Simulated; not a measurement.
# PbF2 (fluorite): the equilibrium volume

At what volume is PbF2 (fluorite) free of pressure?

Program: an electronic-structure code. Level of theory: DFT r²SCAN, scalar-relativistic, plane waves, PAW (the target; the first runs use scalar-relativistic PBE). These are calculated values, not measurements.

## 1. The starting structure

The structure is cubic, space group Fm-3m (No. 225). Conventional cell: a = 5.993 Å, b = 5.993 Å, c = 5.993 Å, α = 90.00°, β = 90.00°, γ = 90.00°. Pb (site symmetry m-3m) has 8 F at 2.60 Å as nearest neighbours. Around F (site symmetry -43m) lie 4 Pb at 2.60 Å.

Structure file:

```cif
data_structure
_symmetry_space_group_name_H-M 'Fm-3m'
_symmetry_Int_Tables_number 225
_cell_length_a 5.9932
_cell_length_b 5.9932
_cell_length_c 5.9932
_cell_angle_alpha 90.000
_cell_angle_beta 90.000
_cell_angle_gamma 90.000
_cell_volume 215.27
loop_
_atom_site_label
_atom_site_type_symbol
_atom_site_symmetry_multiplicity
_atom_site_Wyckoff_symbol
_atom_site_fract_x
_atom_site_fract_y
_atom_site_fract_z
_atom_site_occupancy
Pb1 Pb 4 a 0.00000 0.00000 0.00000 1
F1 F 8 c 0.25000 0.75000 0.75000 1
```

## 2. At the starting volume (PBE, 6×6×6 mesh)

input.yaml

```yaml
crystal:
  lattice:
    - [0.0, 2.9966014126, 2.9966014126]
    - [2.9966014126, 0.0, 2.9966014126]
    - [2.9966014126, 2.9966014126, 0.0]
  atoms:
    - { symbol: Pb, position: [0.0, 0.0, 0.0] }
    - { symbol: F, position: [0.25, 0.25, 0.25] }
    - { symbol: F, position: [0.75, 0.75, 0.75] }
basis:
  ecutwfc: 420
  ecutrho_ratio: 4
kpoints:
  mp_grid: { grid: [6, 6, 6] }
hamiltonian:
  xc: pbe
scf:
  occupations: { method: gaussian, width: 0.05 }
output:
  forces: true
  stress: true
  eigenvalues: true
```

On the command line:

```bash
> dft run input.yaml --threads 4 --pin off --max-ram 7168MiB --backend cpu --events-out ev --progress --plain --runs-dir out
```

Output:

```text
Warning: RAYON_NUM_THREADS=4 ignored (pool sized by the plan → 4); use --threads N
Engine: dft, x86_64-unknown-linux-gnu
Pseudopotentials: kind: paw
Pseudopotential: Pb, paw, valence charge 14, recommended cutoff 420 eV (normal), Pb.paw
Pseudopotential: F, paw, valence charge 7, recommended cutoff 420 eV (normal), F.paw
Functional definition: PBE
  parameter kappa = 0.804
  parameter beta = 0.06672455060314922
  exchange = pbe_x(kappa = kappa, mu = beta*pi^2/3)
  correlation = pbe_c(beta = beta)
Crystal: 3 atoms, lattice volume = 53.817 Å³
Basis set: ecut = 420 eV, 1067 PW (Γ), exchange–correlation on 60×60×60 points (8 copies of the dense FFT grid, shifted against one another)
Bands: 18, of which v1, the nominal top of the filled ones, is band 14 counted from 1 (13 counted from 0)
Symmetry: 48 space group operations
Space group: Fm-3m (ITA 225), of the structure as read, at distance tolerance 3.8e-5 Å
k-points: 16 of 216
Non-local potential: Pb, projectors of the file, l = 0: 2, l = 1: 2, l = 2: 2, l = 3: 2
Non-local potential: F, projectors of the file, l = 0: 2, l = 1: 2, l = 2: 1
PAW form: soft (Blöchl's): semilocal exchange-correlation on the pseudo side does not see the compensation charge
PAW one-centre angular grid: Pb, 590 points (default); XC on 64 Gauss nodes
PAW one-centre angular grid: F, 110 points (default); XC on 64 Gauss nodes
Initial density: superposition of atomic densities (neutral atoms: chi_scale 0, normalization atom), corrected by the library's trained network
Initial wavefunctions: pseudopotential atomic-orbital guess
Functional: x = pbe(κ = 0.804, μ = 0.2195149727645171), c = pbe(β = 0.06672455060314922)
SCF iter   1: F=—  HF=-13524.712363 eV  |F-HF|=—  |Δ(HF+E_count)|=         —  Δρ=4.78e-4  dr2=5.50e-5  ethr=1.77e-3  ⟨swp⟩=5.9  Hψ=1462  notcnv=0
preconditioner: auto → none  [insulator: Δε(μ)=4.430 eV  Ē_g=16.988 eV  σ=0.050 eV  W_gap=1.00  n_scr=14 (ndim 8)  ℏωp=26.8 eV  f_vac=0.138  D(μ)=0.00/eV (n_scr^D=0)  ε∞_Penn≈3.5]
SCF iter   2: F=—  HF=-13524.711514 eV  |F-HF|=—  |Δ(HF+E_count)|=   8.49e-4  Δρ=4.42e-4  dr2=4.64e-5  ethr=1.96e-7  ⟨swp⟩=3.2  Hψ=768  notcnv=0
SCF iter   3: F=—  HF=-13524.711522 eV  |F-HF|=—  |Δ(HF+E_count)|=   8.82e-6  Δρ=2.09e-4  dr2=4.41e-6  ethr=1.66e-7  ⟨swp⟩=2.4  Hψ=429  notcnv=0
SCF iter   4: F=—  HF=-13524.711570 eV  |F-HF|=—  |Δ(HF+E_count)|=   4.77e-5  Δρ=8.87e-5  dr2=1.04e-6  ethr=1.57e-8  ⟨swp⟩=2.0  Hψ=480  notcnv=0
SCF iter   5: F=—  HF=-13524.711581 eV  |F-HF|=—  |Δ(HF+E_count)|=   1.05e-5  Δρ=4.51e-5  dr2=6.17e-7  ethr=3.73e-9  ⟨swp⟩=2.0  Hψ=512  notcnv=0
SCF iter   6: F=-13524.711580 eV  HF=-13524.711580 eV  |F-HF|=1.97e-8  |Δ(HF+E_count)|=   2.45e-7  Δρ=9.88e-6  dr2=2.49e-8  ethr=3.57e-10  ⟨swp⟩=3.6  Hψ=1211  notcnv=0
SCF 1 converged in 6 iterations: F = -13524.711580 eV  dr2 = 2.49e-8
SCF converged after 6 iterations
Free energy (F): -13524.711580 eV
Harris-Foulkes:  -13524.711580 eV  (|F-HF|=1.97e-8)
Internal energy: -13524.711580 eV  (E = F + TS)
E sigma→0 (E₀):  -13524.711580 eV
Fermi energy:    6.732017 eV
--- Per-component energies (eV) ---
  E_band       = -133.262180
  E_kinetic    = 697.485576
  E_local      = -2290.095539  (includes V_loc(G=0)·N_el)
  E_nonlocal   = 496.880013
  E_hartree    = 879.398382
  E_xc         = -381.459488
  E_vxc        = -337.878736  (∫ρ·V_xc dr)
  E_paw        = -10801.646657  (= ΣΔE_a)
  E_vpaw       = -458.452859  (= ΣTr[D̂ρ^β])
  E_aug_tail   = 0.004122  (compensation charges beyond the density's cutoff)
  E_ewald      = -2125.277990
  E_smearing   = -0.000000  (= −TS)
  E_closure    = -0.000000  (closes the sum)
  Σ components = -13524.711580   (vs F -13524.711580, Δ=0.00e0)
--- Forces (eV/Å), atoms counted from 1 ---
  atom   1  Pb    -0.00000000     0.00000000     0.00000000
  atom   2  F     -0.00000000    -0.00000000     0.00000000
  atom   3  F     -0.00000000     0.00000000     0.00000000
  max |Σ_I F_I| component: 5.09e-17 eV/Å
--- Stress (GPa, compression-positive) ---
        0.254952      -0.000000       0.000000
       -0.000000       0.254952      -0.000000
        0.000000      -0.000000       0.254952
  P = ⅓ Tr σ = 0.2550 GPa (2.550 kbar)
--- Band table (eV; the first three rows and the last of 16) ---
  k-point 0: bands = ["-16.3113", "-15.7495", "-9.8839", "-9.8839", "-9.8839", "-9.8394", "-9.8394", "-0.0997", "2.2573", "2.2573", "2.2573", "2.7444", "2.7444", "2.7444", "11.2667", "11.2667", "11.2667", "15.0844"]
  k-point 1: bands = ["-16.2642", "-15.7918", "-9.8755", "-9.8755", "-9.8384", "-9.8384", "-9.8367", "-0.4647", "2.0816", "2.2109", "2.2109", "2.7024", "2.7024", "3.3229", "10.4889", "11.4689", "11.4689", "16.4410"]
  k-point 2: bands = ["-16.1517", "-15.8920", "-9.8704", "-9.8704", "-9.8247", "-9.8247", "-9.7460", "-1.0106", "1.8584", "2.1207", "2.1207", "2.6178", "2.6178", "4.1552", "9.7474", "11.8807", "11.8807", "17.6138"]
  k-point 15: bands = ["-16.0347", "-15.9851", "-9.8608", "-9.8266", "-9.8084", "-9.7787", "-9.7158", "-1.6578", "1.1181", "1.6376", "2.5637", "3.0978", "3.1923", "4.4929", "9.7538", "11.3539", "12.0173", "14.3820"]
```

Run time: 2.6 s. Hardware: 4 threads of Intel Xeon at 2.50GHz (Skylake/Cascade Lake), shared host; peak memory 0.34 GiB.

This gives: volume 17.939 Å³/atom, pressure 0.25 GPa, gap on the mesh 4.43 eV.

## 3. Volume 18.011 Å³/atom (PBE, 6×6×6 mesh)

Changes to input.yaml since step 2:

```diff
@@ -2,5 +2,5 @@
   lattice:
-    - [0.0, 2.9966014126, 2.9966014126]
-    - [2.9966014126, 0.0, 2.9966014126]
-    - [2.9966014126, 2.9966014126, 0.0]
+    - [0.0, 3.0005915657, 3.0005915657]
+    - [3.0005915657, 0.0, 3.0005915657]
+    - [3.0005915657, 3.0005915657, 0.0]
   atoms:
```

On the command line:

```bash
> dft run input.yaml --threads 4 --pin off --max-ram 7168MiB --backend cpu --events-out ev --progress --plain --runs-dir out
```

Output:

```text
Warning: RAYON_NUM_THREADS=4 ignored (pool sized by the plan → 4); use --threads N
[... 9 set-up lines as earlier in the session ...]
Crystal: 3 atoms, lattice volume = 54.032 Å³
Basis set: ecut = 420 eV, 1067 PW (Γ), exchange–correlation on 60×60×60 points (8 copies of the dense FFT grid, shifted against one another)
Bands: 18, of which v1, the nominal top of the filled ones, is band 14 counted from 1 (13 counted from 0)
[... 2 set-up lines as earlier in the session ...]
k-points: 16 of 216
[... 8 set-up lines as earlier in the session ...]
SCF iter   1: F=—  HF=-13524.713013 eV  |F-HF|=—  |Δ(HF+E_count)|=         —  Δρ=4.99e-4  dr2=6.47e-5  ethr=1.77e-3  ⟨swp⟩=5.9  Hψ=1469  notcnv=0
preconditioner: auto → none  [insulator: Δε(μ)=4.427 eV  Ē_g=16.966 eV  σ=0.050 eV  W_gap=1.00  n_scr=14 (ndim 8)  ℏωp=26.7 eV  f_vac=0.138  D(μ)=0.00/eV (n_scr^D=0)  ε∞_Penn≈3.5]
SCF iter   2: F=—  HF=-13524.711949 eV  |F-HF|=—  |Δ(HF+E_count)|=   1.06e-3  Δρ=4.83e-4  dr2=5.91e-5  ethr=2.31e-7  ⟨swp⟩=3.2  Hψ=769  notcnv=0
SCF iter   3: F=—  HF=-13524.711969 eV  |F-HF|=—  |Δ(HF+E_count)|=   2.00e-5  Δρ=1.92e-4  dr2=4.54e-6  ethr=2.11e-7  ⟨swp⟩=2.2  Hψ=405  notcnv=0
SCF iter   4: F=—  HF=-13524.712012 eV  |F-HF|=—  |Δ(HF+E_count)|=   4.29e-5  Δρ=9.80e-5  dr2=3.38e-6  ethr=1.62e-8  ⟨swp⟩=2.0  Hψ=506  notcnv=0
SCF iter   5: F=—  HF=-13524.712011 eV  |F-HF|=—  |Δ(HF+E_count)|=   7.62e-7  Δρ=3.35e-5  dr2=3.72e-7  ethr=1.21e-8  ⟨swp⟩=2.3  Hψ=502  notcnv=0
SCF iter   6: F=-13524.712011 eV  HF=-13524.712011 eV  |F-HF|=4.00e-11  |Δ(HF+E_count)|=   1.46e-7  Δρ=3.64e-6  dr2=2.93e-9  ethr=3.57e-10  ⟨swp⟩=3.5  Hψ=1308  notcnv=0
SCF 1 converged in 6 iterations: F = -13524.712011 eV  dr2 = 2.93e-9
SCF converged after 6 iterations
Free energy (F): -13524.712011 eV
Harris-Foulkes:  -13524.712011 eV  (|F-HF|=4.00e-11)
Internal energy: -13524.712011 eV  (E = F + TS)
E sigma→0 (E₀):  -13524.712011 eV
Fermi energy:    6.674410 eV
--- Per-component energies (eV) ---
  E_band       = -134.480250
  E_kinetic    = 697.342032
  E_local      = -2294.418541  (includes V_loc(G=0)·N_el)
  E_nonlocal   = 496.872938
  E_hartree    = 880.988921
  E_xc         = -381.410389
  E_vxc        = -337.811809  (∫ρ·V_xc dr)
  E_paw        = -10801.639275  (= ΣΔE_a)
  E_vpaw       = -458.446624  (= ΣTr[D̂ρ^β])
  E_aug_tail   = 0.004120  (compensation charges beyond the density's cutoff)
  E_ewald      = -2122.451819
  E_smearing   = -0.000000  (= −TS)
  E_closure    = 0.000000  (closes the sum)
  Σ components = -13524.712011   (vs F -13524.712011, Δ=0.00e0)
--- Forces (eV/Å), atoms counted from 1 ---
  atom   1  Pb    -0.00000000     0.00000000    -0.00000000
  atom   2  F      0.00000000    -0.00000000    -0.00000000
  atom   3  F      0.00000000    -0.00000000    -0.00000000
  max |Σ_I F_I| component: 3.24e-17 eV/Å
--- Stress (GPa, compression-positive) ---
       -0.010969      -0.000000       0.000000
        0.000000      -0.010969      -0.000000
       -0.000000       0.000000      -0.010969
  P = ⅓ Tr σ = -0.0110 GPa (-0.110 kbar)
--- Band table (eV; the first three rows and the last of 16) ---
  k-point 0: bands = ["-16.3394", "-15.7840", "-9.9396", "-9.9396", "-9.9396", "-9.8965", "-9.8965", "-0.1579", "2.2234", "2.2234", "2.2234", "2.7094", "2.7094", "2.7094", "11.2026", "11.2026", "11.2026", "15.0144"]
  k-point 1: bands = ["-16.2929", "-15.8259", "-9.9314", "-9.9314", "-9.8955", "-9.8955", "-9.8932", "-0.5160", "2.0489", "2.1776", "2.1776", "2.6673", "2.6673", "3.2802", "10.4277", "11.4030", "11.4030", "16.3658"]
  k-point 2: bands = ["-16.1817", "-15.9249", "-9.9265", "-9.9265", "-9.8818", "-9.8818", "-9.8041", "-1.0543", "1.8279", "2.0887", "2.0887", "2.5828", "2.5828", "4.1029", "9.6881", "11.8109", "11.8109", "17.5400"]
  k-point 15: bands = ["-16.0661", "-16.0169", "-9.9175", "-9.8839", "-9.8655", "-9.8362", "-9.7744", "-1.6934", "1.0919", "1.6086", "2.5292", "3.0610", "3.1542", "4.4342", "9.6913", "11.2846", "11.9491", "14.3240"]
```

Run time: 2.7 s. Hardware: 4 threads of Intel Xeon at 2.50GHz (Skylake/Cascade Lake), shared host; peak memory 0.34 GiB.

Read off: volume 18.011 Å³/atom, pressure -0.01 GPa, gap on the mesh 4.43 eV.

## 4. First run at r²SCAN

Changes to input.yaml since step 3:

```diff
@@ -10,8 +10,8 @@
 basis:
-  ecutwfc: 420
+  ecutwfc: 500
   ecutrho_ratio: 4
 kpoints:
-  mp_grid: { grid: [6, 6, 6] }
+  mp_grid: { grid: [8, 8, 8] }
 hamiltonian:
-  xc: pbe
+  xc: r2scan
 scf:
```

On the command line:

```bash
> dft run input.yaml --threads 4 --pin off --max-ram 7168MiB --backend cpu --events-out ev --progress --plain --runs-dir out
```

Output:

```text
Warning: RAYON_NUM_THREADS=4 ignored (pool sized by the plan → 4); use --threads N
[... 2 set-up lines as earlier in the session ...]
Pseudopotential: Pb, paw, valence charge 14, recommended cutoff 500 eV (meta_gga), Pb.paw
Pseudopotential: F, paw, valence charge 7, recommended cutoff 500 eV (meta_gga), F.paw
Functional definition: r2SCAN
  parameter k0 = 0.174
  parameter k1 = 0.065
  parameter a1 = 4.9479
  exchange = r2scan_x(k0 = k0, k1 = k1, a1 = a1)
  correlation = r2scan_c
Crystal: 3 atoms, lattice volume = 54.032 Å³
Basis set: ecut = 500 eV, 1363 PW (Γ), exchange–correlation on 128×128×128 points (64 copies of the dense FFT grid, shifted against one another)
Bands: 18, of which v1, the nominal top of the filled ones, is band 14 counted from 1 (13 counted from 0)
[... 2 set-up lines as earlier in the session ...]
k-points: 29 of 512
[... 3 set-up lines as earlier in the session ...]
PAW frozen core: Pb, regenerated for the run's functional (the file was generated under x = pbe(κ = 0.804, μ = 0.2195149727645171), c = pbe(β = 0.06672455060314922))
PAW frozen core: F, regenerated for the run's functional (the file was generated under x = pbe(κ = 0.804, μ = 0.2195149727645171), c = pbe(β = 0.06672455060314922))
PAW one-centre angular grid: Pb, 590 points (default); XC on 160 Gauss nodes
PAW one-centre angular grid: F, 302 points (default); XC on 160 Gauss nodes
[... 2 set-up lines as earlier in the session ...]
Functional: x = r2scan, c = r2scan; τ floored in thin density (d = 2e-4 eV/Å³)
SCF iter   1: F=—  HF=-13542.192711 eV  |F-HF|=—  |Δ(HF+E_count)|=         —  Δρ=9.37e-3  dr2=4.36e-2  dr2_τ=5.43e-2  ethr=1.77e-3  ⟨swp⟩=5.8  Hψ=2636  notcnv=0
preconditioner: auto → none  [insulator: Δε(μ)=5.058 eV  Ē_g=17.968 eV  σ=0.050 eV  W_gap=1.00  n_scr=14 (ndim 8)  ℏωp=26.7 eV  f_vac=0.142  D(μ)=0.00/eV (n_scr^D=0)  ε∞_Penn≈3.2]
SCF iter   2: F=—  HF=-13542.220129 eV  |F-HF|=—  |Δ(HF+E_count)|=   2.74e-2  Δρ=5.82e-3  dr2=6.51e-3  dr2_τ=1.61e-3  ethr=1.56e-4  ⟨swp⟩=2.0  Hψ=1276  notcnv=0
SCF iter   3: F=—  HF=-13542.218742 eV  |F-HF|=—  |Δ(HF+E_count)|=   1.39e-3  Δρ=1.52e-3  dr2=9.36e-4  dr2_τ=1.06e-4  ethr=2.33e-5  ⟨swp⟩=2.0  Hψ=1022  notcnv=0
SCF iter   4: F=—  HF=-13542.218534 eV  |F-HF|=—  |Δ(HF+E_count)|=   2.08e-4  Δρ=5.46e-4  dr2=5.43e-5  dr2_τ=1.25e-5  ethr=3.34e-6  ⟨swp⟩=2.1  Hψ=638  notcnv=0
SCF iter   5: F=—  HF=-13542.218527 eV  |F-HF|=—  |Δ(HF+E_count)|=   6.66e-6  Δρ=8.44e-5  dr2=1.20e-6  dr2_τ=2.78e-7  ethr=1.94e-7  ⟨swp⟩=2.0  Hψ=670  notcnv=0
SCF iter   6: F=—  HF=-13542.218528 eV  |F-HF|=—  |Δ(HF+E_count)|=   7.60e-7  Δρ=1.81e-5  dr2=1.61e-7  dr2_τ=7.88e-9  ethr=3.57e-10  ⟨swp⟩=6.7  Hψ=2490  notcnv=0
SCF iter   7: F=-13542.218528 eV  HF=-13542.218528 eV  |F-HF|=2.75e-9  |Δ(HF+E_count)|=   1.32e-8  Δρ=2.96e-6  dr2=4.06e-9  dr2_τ=1.86e-10  ethr=3.57e-10  ⟨swp⟩=4.0  Hψ=1663  notcnv=0
SCF 1 converged in 7 iterations: F = -13542.218528 eV  dr2 = 4.06e-9
SCF converged after 7 iterations
Free energy (F): -13542.218528 eV
Harris-Foulkes:  -13542.218528 eV  (|F-HF|=2.75e-9)
Internal energy: -13542.218528 eV  (E = F + TS)
E sigma→0 (E₀):  -13542.218528 eV
Fermi energy:    6.547131 eV
--- Per-component energies (eV) ---
  E_band       = -156.773736
  E_kinetic    = 699.830063
  E_local      = -2300.142774  (includes V_loc(G=0)·N_el)
  E_nonlocal   = 496.356507
  E_hartree    = 885.378463
  E_xc         = -368.072688
  E_vxc        = -378.699657  (∫ρ·V_xc dr)
  E_paw        = -10834.021171  (= ΣΔE_a)
  E_vpaw       = -472.473117  (= ΣTr[D̂ρ^β])
  E_aug_tail   = 0.002172  (compensation charges beyond the density's cutoff)
  E_vtau       = 27.597892  (kinetic-family band-sum trace: ∫τ·v_τ [+ j·A + Jᵃ·Aᵃ] dr)
  E_ewald      = -2122.451819
  E_core_change = 0.902719  (= ΣΔE_core)
  E_smearing   = -0.000000  (= −TS)
  E_closure    = -0.000000  (closes the sum)
  Σ components = -13542.218528   (vs F -13542.218528, Δ=0.00e0)
--- Forces (eV/Å), atoms counted from 1 ---
  atom   1  Pb    -0.00000000     0.00000000    -0.00000000
  atom   2  F      0.00000000    -0.00000000    -0.00000000
  atom   3  F      0.00000000    -0.00000000     0.00000000
  max |Σ_I F_I| component: 3.70e-17 eV/Å
--- Stress (GPa, compression-positive) ---
       -2.825509      -0.000000      -0.000000
        0.000000      -2.825509       0.000000
        0.000000       0.000000      -2.825509
  P = ⅓ Tr σ = -2.8255 GPa (-28.255 kbar)
--- Band table (eV; the first three rows and the last of 29) ---
  k-point 0: bands = ["-18.0118", "-17.4860", "-10.7878", "-10.7878", "-10.7878", "-10.7588", "-10.7588", "-0.4276", "1.6688", "1.6688", "1.6688", "2.1670", "2.1670", "2.1670", "11.3448", "11.3448", "11.3448", "14.6904"]
  k-point 1: bands = ["-17.9867", "-17.5084", "-10.7830", "-10.7830", "-10.7620", "-10.7584", "-10.7584", "-0.6820", "1.5605", "1.6455", "1.6455", "2.1408", "2.1408", "2.5595", "10.7514", "11.4661", "11.4661", "15.6382"]
  k-point 2: bands = ["-17.9202", "-17.5675", "-10.7791", "-10.7791", "-10.7496", "-10.7496", "-10.7011", "-1.1531", "1.4045", "1.5910", "1.5910", "2.0774", "2.0774", "3.2530", "9.9797", "11.7640", "11.7640", "17.0029"]
  k-point 28: bands = ["-17.7300", "-17.7300", "-10.7756", "-10.7506", "-10.7151", "-10.6601", "-10.6601", "-2.0840", "0.5290", "1.5161", "1.5161", "2.5003", "2.6101", "4.0766", "10.5975", "10.5975", "11.8957", "14.5241"]
```

It took 5.9 s on 4 threads of Intel Xeon at 2.50GHz (Skylake/Cascade Lake), shared host; peak memory 0.49 GiB.

Read off: volume 18.011 Å³/atom, pressure -2.83 GPa, gap on the mesh 4.94 eV.

(Part 1 of 2 ends here.)
